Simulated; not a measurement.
# AlB2N3: one candidate of a structure search, part 2 of 3

Where does this trial cell of AlB2N3 go when cell and atoms are let free?

DFT PBE, scalar-relativistic, plane waves, PAW. Earlier steps stand in the parts before.

### 4 A loose first relaxation

Input file input.yaml:

```yaml
crystal:
  lattice:
    - [-1.53941719, 1.53941719, 6.53119399]
    - [1.53941719, -1.53941719, 6.53119399]
    - [1.53941719, 1.53941719, -6.53119399]
  atoms:
    - { symbol: Al, position: [0.0, 0.0, 0.0] }
    - { symbol: B, position: [0.66666667, 0.66666667, 0.0] }
    - { symbol: B, position: [0.33333333, 0.33333333, 0.0] }
    - { symbol: "N", position: [0.83333333, 0.83333333, 0.0] }
    - { symbol: "N", position: [0.5, 0.5, 0.0] }
    - { symbol: "N", position: [0.16666667, 0.16666667, 0.0] }
basis:
  ecutwfc: 420
kpoints:
  mp_grid: { grid: [8, 8, 8] }
hamiltonian:
  xc: pbe
scf:
  occupations: { method: gaussian, width: 0.1 }
  lower_state_search: "off"
output:
  forces: true
  stress: true
  eigenvalues: true
relax:
  adjacent_minimum: "off"
  f_tol: 0.04
  max_steps: 70
  cell: { stress_tol: 0.4 }
```

The run is started by

```sh
dft run input.yaml --threads 1 --pin off --max-ram 2560MiB --backend cpu --events-out ev --progress --plain --runs-dir out
```

The program printed:

```text
Warning: RAYON_NUM_THREADS=1 ignored (pool sized by the plan → 1); use --threads N
basis.fft_grid_basis auto: the FFT boxes are laid along the combinations [[1, 0, 1], [0, 1, 1], [0, 0, 1]] of the cell's own vectors, 3.079, 3.079 and 6.884 Å long. The dense box has 24×24×48 points. Along the cell's own vectors, as sized, it would have 48×48×48, 4.00 times as many. Of the 16 symmetry operations that the crystal satisfies within crystal.symmetry.tolerance (time reversal apart; of a slab, those that keep its plane) the dense box along the cell's own vectors carries 16, and the one as laid loses 12 of those. basis.fft_grid_basis: typed keeps the cell's own vectors: state it where this run's energies or levels are differenced outside the engine with another run's, or held beside a run that keeps those vectors.
Engine: dft, aarch64-unknown-linux-gnu
Pseudopotentials: kind: paw
Pseudopotential: Al, paw, valence charge 3, recommended cutoff 420 eV (normal), Al.paw
Pseudopotential: B, paw, valence charge 3, recommended cutoff 420 eV (normal), B.paw
Pseudopotential: N, paw, valence charge 5, recommended cutoff 420 eV (normal), N.paw
Functional definition: PBE
  parameter kappa = 0.804
  parameter beta = 0.06672455060314922
  exchange = pbe_x(kappa = kappa, mu = beta*pi^2/3)
  correlation = pbe_c(beta = beta)
Crystal: 6 atoms, lattice volume = 61.911 Å³
Basis set: ecut = 420 eV, 1249 PW (Γ), FFT grids on a1+a3, a2+a3, a3, exchange–correlation on 48×48×96 points (8 copies of the dense FFT grid, shifted against one another)
Bands: 18, of which v1, the nominal top of the filled ones, is band 12 counted from 1 (11 counted from 0)
Symmetry: 16 space group operations
Space group: I4/mmm (ITA 139), of the structure as read, at distance tolerance 4.0e-5 Å
k-points: 59 of 512
Non-local potential: Al, projectors of the file, l = 0: 2, l = 1: 2, l = 2: 1
Non-local potential: B, projectors of the file, l = 0: 2, l = 1: 2, l = 2: 1
Non-local potential: N, projectors of the file, l = 0: 2, l = 1: 2, l = 2: 1
PAW form: soft (Blöchl's): semilocal exchange-correlation on the pseudo side does not see the compensation charge
PAW one-centre angular grid: Al, 110 points (default); XC on 64 Gauss nodes
PAW one-centre angular grid: B, 110 points (default); XC on 64 Gauss nodes
PAW one-centre angular grid: N, 110 points (default); XC on 64 Gauss nodes
Initial density: superposition of atomic densities (neutral atoms: chi_scale 0, normalization atom), corrected by the library's trained network
Initial wavefunctions: pseudopotential atomic-orbital guess
Functional: x = pbe(κ = 0.804, μ = 0.2195149727645171), c = pbe(β = 0.06672455060314922)
SCF iter   1: F=—  HF=-1994.315891 eV  |F-HF|=—  |Δ(HF+E_count)|=         —  Δρ=3.21e-3  dr2=8.68e-3  ethr=1.77e-3  ⟨swp⟩=5.6  Hψ=5067  notcnv=0
preconditioner: auto → Kerker (q_TF=auto, 2.330 Å⁻¹)  [metal: Δε(μ)=0.024 eV  Ē_g=9.855 eV  σ=0.100 eV  W_gap=0.13  n_scr=12 (ndim 8)  ℏωp=23.1 eV  f_vac=0.000  D(μ)=1.79/eV (n_scr^D=12)]
SCF iter   2: F=—  HF=-1994.315072 eV  |F-HF|=—  |Δ(HF+E_count)|=   8.19e-4  Δρ=1.60e-3  dr2=2.58e-3  ethr=3.62e-5  ⟨swp⟩=1.1  Hψ=1543  notcnv=0
SCF iter   3: F=—  HF=-1994.314852 eV  |F-HF|=—  |Δ(HF+E_count)|=   2.20e-4  Δρ=3.25e-4  dr2=2.36e-4  ethr=1.07e-5  ⟨swp⟩=1.8  Hψ=1286  notcnv=0
SCF iter   4: F=—  HF=-1994.314809 eV  |F-HF|=—  |Δ(HF+E_count)|=   4.28e-5  Δρ=1.01e-4  dr2=2.33e-5  ethr=9.83e-7  ⟨swp⟩=1.5  Hψ=1159  notcnv=0
SCF iter   5: F=—  HF=-1994.314877 eV  |F-HF|=—  |Δ(HF+E_count)|=   6.77e-5  Δρ=3.11e-5  dr2=9.41e-7  ethr=9.72e-8  ⟨swp⟩=2.5  Hψ=1531  notcnv=0
SCF iter   6: F=-1994.314876 eV  HF=-1994.314877 eV  |F-HF|=4.64e-8  |Δ(HF+E_count)|=   5.38e-8  Δρ=9.61e-6  dr2=6.72e-8  ethr=4.17e-10  ⟨swp⟩=7.0  Hψ=4613  notcnv=0
SCF 1 converged in 6 iterations: F = -1994.314876 eV  dr2 = 6.72e-8
relax step   1: F+E_penalty+E_count = -1994.31487648 eV  Δ(F+E_penalty+E_count) = +0.000e0 eV  max|allowed force component| = 8.525e-1 eV/Å  Δτ_max = 0.0000 Å  P = -50.925 GPa  Ω = 61.911 Å³  (6 SCF iters, dr2 threshold 1.00e-7 eV, accepted)
Crystal: 6 atoms, lattice volume = 53.431 Å³
Basis set: ecut = 420 eV, 1017 PW (Γ), FFT grids on a1+a3, a2+a3, a3, exchange–correlation on 48×48×96 points (8 copies of the dense FFT grid, shifted against one another)
Initial density: handed on by an earlier stage of this run
Initial wavefunctions: those handed on with the density
iter 1 solved again at ethr=2.33e-3 eV; its pass at ethr=3.10e-3 eV (dr2=5.60e-1 eV) is discarded
SCF iter   1: F=—  HF=-1997.300051 eV  |F-HF|=—  |Δ(HF+E_count)|=         —  Δρ=2.96e-2  dr2=5.68e-1  ethr=2.33e-3  ⟨swp⟩=1.1  Hψ=7251  notcnv=0
preconditioner: auto → none  [insulator: Δε(μ)=0.127 eV  Ē_g=11.299 eV  σ=0.100 eV  W_gap=0.62  n_scr=12 (ndim 8)  ℏωp=24.9 eV  f_vac=0.000  D(μ)=0.59/eV (n_scr^D=2)  ε∞_Penn≈5.9]
SCF iter   2: F=—  HF=-1997.173419 eV  |F-HF|=—  |Δ(HF+E_count)|=   1.27e-1  Δρ=6.46e-3  dr2=1.62e-2  ethr=2.33e-3  ⟨swp⟩=2.3  Hψ=1864  notcnv=0
SCF iter   3: F=—  HF=-1997.171561 eV  |F-HF|=—  |Δ(HF+E_count)|=   1.86e-3  Δρ=2.33e-3  dr2=1.39e-3  ethr=6.74e-5  ⟨swp⟩=1.6  Hψ=1672  notcnv=0  defer=1
SCF iter   4: F=—  HF=-1997.171752 eV  |F-HF|=—  |Δ(HF+E_count)|=   1.91e-4  Δρ=4.16e-4  dr2=2.14e-4  ethr=5.78e-6  ⟨swp⟩=2.7  Hψ=1774  notcnv=0  defer=1
SCF iter   5: F=—  HF=-1997.171628 eV  |F-HF|=—  |Δ(HF+E_count)|=   1.24e-4  Δρ=1.06e-4  dr2=4.74e-6  ethr=8.92e-7  ⟨swp⟩=2.0  Hψ=1506  notcnv=0  defer=1
SCF iter   6: F=-1997.171628 eV  HF=-1997.171629 eV  |F-HF|=3.82e-7  |Δ(HF+E_count)|=   5.79e-7  Δρ=3.21e-5  dr2=5.51e-7  ethr=2.50e-9  ⟨swp⟩=6.5  Hψ=5014  notcnv=0
SCF 2 converged in 6 iterations: F = -1997.171628 eV  dr2 = 5.51e-7
relax step   2: F+E_penalty+E_count = -1997.17162814 eV  Δ(F+E_penalty+E_count) = -2.857e0 eV  max|allowed force component| = 1.448e0 eV/Å  Δτ_max = 0.0470 Å  P = -48.749 GPa  Ω = 53.431 Å³  energy of the carried Pulay correction = +3.017e-2 eV  (6 SCF iters, dr2 threshold 6.00e-7 eV, accepted)
Crystal: 6 atoms, lattice volume = 46.570 Å³
Basis set: ecut = 420 eV, 943 PW (Γ), FFT grids on a1+a3, a2+a3, a3, exchange–correlation on 48×48×96 points (8 copies of the dense FFT grid, shifted against one another)
iter 1 solved again at ethr=1.72e-3 eV; its pass at ethr=3.10e-3 eV (dr2=4.13e-1 eV) is discarded
SCF iter   1: F=—  HF=-1999.640730 eV  |F-HF|=—  |Δ(HF+E_count)|=         —  Δρ=2.97e-2  dr2=4.17e-1  ethr=1.72e-3  ⟨swp⟩=1.0  Hψ=7423  notcnv=0
preconditioner: auto → none  [insulator: Δε(μ)=0.467 eV  Ē_g=12.699 eV  σ=0.100 eV  W_gap=1.00  n_scr=12 (ndim 8)  ℏωp=26.7 eV  f_vac=0.000  D(μ)=0.00/eV (n_scr^D=0)  ε∞_Penn≈5.4]
SCF iter   2: F=—  HF=-1999.533966 eV  |F-HF|=—  |Δ(HF+E_count)|=   1.07e-1  Δρ=8.04e-3  dr2=2.08e-2  ethr=1.72e-3  ⟨swp⟩=2.1  Hψ=1859  notcnv=0
SCF iter   3: F=—  HF=-1999.530195 eV  |F-HF|=—  |Δ(HF+E_count)|=   3.77e-3  Δρ=2.54e-3  dr2=1.53e-3  ethr=8.65e-5  ⟨swp⟩=1.7  Hψ=1657  notcnv=0  defer=1
SCF iter   4: F=—  HF=-1999.530262 eV  |F-HF|=—  |Δ(HF+E_count)|=   6.77e-5  Δρ=3.74e-4  dr2=1.04e-4  ethr=6.39e-6  ⟨swp⟩=2.5  Hψ=1784  notcnv=0  defer=1
SCF iter   5: F=—  HF=-1999.530211 eV  |F-HF|=—  |Δ(HF+E_count)|=   5.13e-5  Δρ=1.04e-4  dr2=2.93e-6  ethr=4.31e-7  ⟨swp⟩=2.0  Hψ=1545  notcnv=0  defer=1
SCF iter   6: F=-1999.530212 eV  HF=-1999.530212 eV  |F-HF|=3.59e-9  |Δ(HF+E_count)|=   6.95e-7  Δρ=1.92e-5  dr2=8.35e-8  ethr=2.50e-9  ⟨swp⟩=6.2  Hψ=4884  notcnv=0
SCF 3 converged in 6 iterations: F = -1999.530212 eV  dr2 = 8.35e-8
relax step   3: F+E_penalty+E_count = -1999.53021171 eV  Δ(F+E_penalty+E_count) = -2.359e0 eV  max|allowed force component| = 1.866e0 eV/Å  Δτ_max = 0.0702 Å  P = -36.299 GPa  Ω = 46.570 Å³  energy of the carried Pulay correction = +5.804e-2 eV  (6 SCF iters, dr2 threshold 6.00e-7 eV, accepted)
[... from here on, the SCF cycles and remarks between the steps are left out ...]
relax step   4: F+E_penalty+E_count = -2000.70702093 eV  Δ(F+E_penalty+E_count) = -1.177e0 eV  max|allowed force component| = 8.611e-1 eV/Å  Δτ_max = 0.1059 Å  P = -5.139 GPa  Ω = 41.396 Å³  energy of the carried Pulay correction = +8.152e-2 eV  (6 SCF iters, dr2 threshold 6.00e-7 eV, accepted)
relax step   5: F+E_penalty+E_count = -2000.74478162 eV  Δ(F+E_penalty+E_count) = -3.776e-2 eV  max|allowed force component| = 1.820e-1 eV/Å  Δτ_max = 0.0322 Å  P = -2.215 GPa  Ω = 40.747 Å³  energy of the carried Pulay correction = +8.463e-2 eV  (6 SCF iters, dr2 threshold 6.00e-7 eV, accepted)
relax step   6: F+E_penalty+E_count = -2000.75131474 eV  Δ(F+E_penalty+E_count) = -6.533e-3 eV  max|allowed force component| = 1.608e-1 eV/Å  Δτ_max = 0.0080 Å  P = -0.243 GPa  Ω = 40.422 Å³  energy of the carried Pulay correction = +8.620e-2 eV  (6 SCF iters, dr2 threshold 6.00e-7 eV, accepted)
relax step   7: F+E_penalty+E_count = -2000.75385473 eV  Δ(F+E_penalty+E_count) = -2.540e-3 eV  max|allowed force component| = 4.474e-2 eV/Å  Δτ_max = 0.0149 Å  P = +0.029 GPa  Ω = 40.262 Å³  energy of the carried Pulay correction = +8.698e-2 eV  (6 SCF iters, dr2 threshold 6.00e-7 eV, accepted)
relax step   8: F+E_penalty+E_count = -2000.75418682 eV  Δ(F+E_penalty+E_count) = -3.321e-4 eV  max|allowed force component| = 1.150e-2 eV/Å  Δτ_max = 0.0003 Å  P = +0.116 GPa  Ω = 40.266 Å³  energy of the carried Pulay correction = +8.696e-2 eV  (6 SCF iters, dr2 threshold 6.00e-7 eV, accepted)
relax step   9: F+E_penalty+E_count = -2000.73896310 eV  Δ(F+E_penalty+E_count) = +1.522e-2 eV  max|allowed force component| = 1.193e-2 eV/Å  Δτ_max = 0.0000 Å  P = -0.638 GPa  Ω = 40.266 Å³  stress off target by 1.06e0 GPa  SCF on the basis re-selected at this cell (its energy is not comparable with the rows above)  (6 SCF iters)
relax step  10: F+E_penalty+E_count = -2000.73987442 eV  Δ(F+E_penalty+E_count) = -9.113e-4 eV  max|allowed force component| = 7.299e-3 eV/Å  Δτ_max = 0.0041 Å  P = +0.180 GPa  Ω = 40.149 Å³  energy of the carried Pulay correction = +5.411e-4 eV  (6 SCF iters, dr2 threshold 6.00e-7 eV, accepted)
iter 1 solved again at ethr=1.78e-8 eV; its pass at ethr=3.10e-3 eV (dr2=4.26e-6 eV) is discarded
SCF iter   1: F=—  HF=-2000.739175 eV  |F-HF|=—  |Δ(HF+E_count)|=         —  Δρ=3.29e-5  dr2=6.94e-8  ethr=1.78e-8  ⟨swp⟩=3.1  Hψ=8476  notcnv=0
preconditioner: auto → none  [insulator: Δε(μ)=0.892 eV  Ē_g=14.196 eV  σ=0.100 eV  W_gap=1.00  n_scr=12 (ndim 8)  ℏωp=28.7 eV  f_vac=0.000  D(μ)=0.00/eV (n_scr^D=0)  ε∞_Penn≈5.1]
SCF iter   2: F=—  HF=-2000.739361 eV  |F-HF|=—  |Δ(HF+E_count)|=   1.86e-4  Δρ=1.50e-5  dr2=2.16e-8  ethr=2.89e-10  ⟨swp⟩=2.0  Hψ=1770  notcnv=0
iter 3 did not close the SCF: its close was put off for the readings that it lacked (scf_convergence_deferred on its scf_iter line)
SCF iter   3: F=-2000.739361 eV  HF=-2000.739361 eV  |F-HF|=7.75e-9  |Δ(HF+E_count)|=   2.23e-8  Δρ=7.26e-6  dr2=2.80e-9  ethr=9.00e-11  ⟨swp⟩=2.6  Hψ=1605  notcnv=0
iter 4 did not close the SCF: its close was put off for the readings that it lacked (scf_convergence_deferred on its scf_iter line)
SCF iter   4: F=-2000.739361 eV  HF=-2000.739361 eV  |F-HF|=2.27e-11  |Δ(HF+E_count)|=   8.10e-9  Δρ=8.17e-7  dr2=9.29e-11  ethr=1.17e-11  ⟨swp⟩=2.4  Hψ=1742  notcnv=0
iter 5 did not close the SCF: its close was put off for the readings that it lacked (scf_convergence_deferred on its scf_iter line)
SCF iter   5: F=-2000.739361 eV  HF=-2000.739361 eV  |F-HF|=1.52e-11  |Δ(HF+E_count)|=  6.05e-11  Δρ=2.46e-7  dr2=2.84e-11  ethr=1.00e-12  ⟨swp⟩=2.1  Hψ=1673  notcnv=0
SCF iter   6: F=-2000.739361 eV  HF=-2000.739361 eV  |F-HF|=2.27e-13  |Δ(HF+E_count)|=  3.18e-12  Δρ=7.00e-8  dr2=1.34e-12  ethr=1.00e-12  ⟨swp⟩=2.2  Hψ=2784  notcnv=0
SCF 11 converged in 6 iterations: F = -2000.739361 eV  dr2 = 1.34e-12
relax step  11: F+E_penalty+E_count = -2000.73936111 eV  Δ(F+E_penalty+E_count) = +5.133e-4 eV  max|allowed force component| = 6.986e-3 eV/Å  Δτ_max = 0.0000 Å  P = +0.162 GPa  Ω = 40.149 Å³  stress off target by 1.92e-1 GPa  SCF on the basis re-selected at this cell (its energy is not comparable with the rows above)  (6 SCF iters)
basis re-selected at this cell: Δ(F+E_penalty+E_count) = +5.133e-4 eV, ΔP = -0.018 GPa vs the last step (what re-selecting the basis moved, of the pressure what is left beyond the Pulay correction that the steps carried, after the strain that the cell walked since its last selection, with what the two solves' SCF thresholds leave and, on support functions, any second-order correction that the steps lacked; it is no measure of the basis error at this ecutwfc). This SCF's stress stands 1.92e-1 GPa from its target on what of the cell is left free (relax.cell.stress_tol is 4.00e-1 GPa) and its largest allowed force component is 6.99e-3 eV/Å (relax.f_tol is 4.00e-2 eV/Å): within both
SCF converged after 6 iterations
Free energy (F): -2000.739361 eV
Harris-Foulkes:  -2000.739361 eV  (|F-HF|=2.27e-13)
Internal energy: -2000.739361 eV  (E = F + TS)
E sigma→0 (E₀):  -2000.739361 eV
Fermi energy:    12.626254 eV
--- Per-component energies (eV) ---
  E_band       = 107.488174
  E_kinetic    = 521.306550
  E_local      = -497.785817  (includes V_loc(G=0)·N_el)
  E_nonlocal   = 167.797318
  E_hartree    = 160.541030
  E_xc         = -286.983747
  E_vxc        = -338.486209  (∫ρ·V_xc dr)
  E_paw        = -1006.369099  (= ΣΔE_a)
  E_vpaw       = -66.426023  (= ΣTr[D̂ρ^β])
  E_aug_tail   = 0.000282  (compensation charges beyond the density's cutoff)
  E_ewald      = -1059.245877
  E_smearing   = -0.000000  (= −TS)
  E_closure    = 0.000000  (closes the sum)
  Σ components = -2000.739361   (vs F -2000.739361, Δ=0.00e0)
--- Forces (eV/Å), atoms counted from 1 ---
  atom   1  Al     0.00000000     0.00000000    -0.00000000
  atom   2  B     -0.00000000     0.00000000    -0.00698557
  atom   3  B     -0.00000000    -0.00000000     0.00698557
  atom   4  N      0.00000000     0.00000000     0.00391815
  atom   5  N     -0.00000000     0.00000000     0.00000000
  atom   6  N      0.00000000    -0.00000000    -0.00391815
  max |Σ_I F_I| component: 1.21e-17 eV/Å
--- Stress (GPa, compression-positive) ---
        0.147101      -0.000000       0.000000
       -0.000000       0.147101       0.000000
        0.000000       0.000000       0.192390
  P = ⅓ Tr σ = 0.1622 GPa (1.622 kbar)
--- Band table (eV; the first three rows and the last of 59) ---
  k-point 0: bands = ["-8.0933", "-4.4818", "-3.3780", "5.4163", "5.5951", "7.1947", "7.1947", "9.4662", "9.4662", "9.9938", "12.0614", "12.0614", "14.4215", "15.8082", "19.3301", "20.0771", "20.9942", "20.9942"]
  k-point 1: bands = ["-7.6177", "-4.1052", "-3.1225", "3.9605", "5.3515", "6.2054", "8.3498", "9.0435", "9.1103", "9.6083", "10.7219", "11.4600", "16.0870", "16.2253", "18.5029", "20.7444", "21.2326", "21.4179"]
  k-point 2: bands = ["-6.2268", "-3.1466", "-2.6176", "3.0542", "4.4073", "4.7292", "6.4830", "7.9289", "8.6147", "8.9074", "10.2295", "11.0128", "14.5934", "17.2024", "18.6182", "19.4117", "21.3703", "21.8438"]
  k-point 58: bands = ["-7.7764", "-5.9400", "-1.2994", "2.7282", "7.0040", "7.0040", "7.2662", "9.7873", "10.5709", "10.5709", "11.0205", "11.0205", "14.0898", "18.1805", "18.7831", "19.4935", "20.7142", "20.7142"]
--- Relaxed structure (9 steps of the walk, 9 accepted, 2 SCFs on fresh bases) ---
  F+E_penalty+E_count = -2000.73936111 eV   max|allowed force component| = 6.986e-3 eV/Å   (the final SCF, on the basis selected at the relaxed cell)
  cell:  # Å, volume = 40.1487 Å³
    - [-1.3561697564432982, 1.3561697564432982, 5.457370333990356]
    - [1.3561697564432982, -1.3561697564432982, 5.457370333990356]
    - [1.3561697564432982, 1.3561697564432982, -5.457370333990356]
  atoms:
    - { symbol: Al, position: [-1.0057055680321857e-18, -1.0057055680321857e-18, 3.039625131880757e-35] }
    - { symbol: B, position: [0.6801626566522502, 0.6801626566522502, -1.0389994917401914e-34] }
    - { symbol: B, position: [0.31983734334774994, 0.31983734334774994, -9.010018632265049e-35] }
    - { symbol: N, position: [0.8199049721719295, 0.8199049721719295, 7.302304997365893e-35] }
    - { symbol: N, position: [0.49999999999999994, 0.49999999999999994, 5.277184818712609e-35] }
    - { symbol: N, position: [0.18009502782807033, 0.18009502782807033, 9.104272061948654e-35] }
```

It took 34 s on 1 thread of Arm Neoverse V2, shared host; peak memory 0.36 GiB.

Step by step:

| step | energy from step 1 (eV/cell) | largest force component (eV/Å) | pressure (GPa) | volume (Å³) |
| --- | --- | --- | --- | --- |
| 1 | 0.0000 | 0.8525 | -50.92 | 61.91 |
| 2 | -2.8568 | 1.4482 | -48.75 | 53.43 |
| 3 | -5.2153 | 1.8657 | -36.30 | 46.57 |
| 4 | -6.3921 | 0.8611 | -5.14 | 41.40 |
| 5 | -6.4299 | 0.1820 | -2.21 | 40.75 |
| 6 | -6.4364 | 0.1608 | -0.24 | 40.42 |
| 7 | -6.4390 | 0.0447 | 0.03 | 40.26 |
| 8 | -6.4393 | 0.0115 | 0.12 | 40.27 |
| 9 | -6.4241 | 0.0119 | -0.64 | 40.27 |
| 10 | -6.4250 | 0.0073 | 0.18 | 40.15 |
| 11 | -6.4245 | 0.0070 | 0.16 | 40.15 |

Step 1 is the start. Steps 9, 11 each repeat the geometry before them on a plane-wave basis chosen anew, so the energy can jump there without any move.

Lengths and angles in the start's conventional setting:

|  | before | after | change |
| --- | --- | --- | --- |
| a (Å) | 3.079 | 2.712 | -11.9 % |
| b (Å) | 3.079 | 2.712 | -11.9 % |
| c (Å) | 13.062 | 10.915 | -16.4 % |
| volume (Å³/atom) | 10.32 | 6.69 | -35.2 % |
| shortest distance (Å) | 2.177 | 1.525 | -29.9 % |
| space group (0.01 Å) | I4/mmm | I4/mmm | same |

The run keeps the 16 symmetry operations of the start, so it could not have lowered the symmetry.

(Part 2 of 3 ends here.)
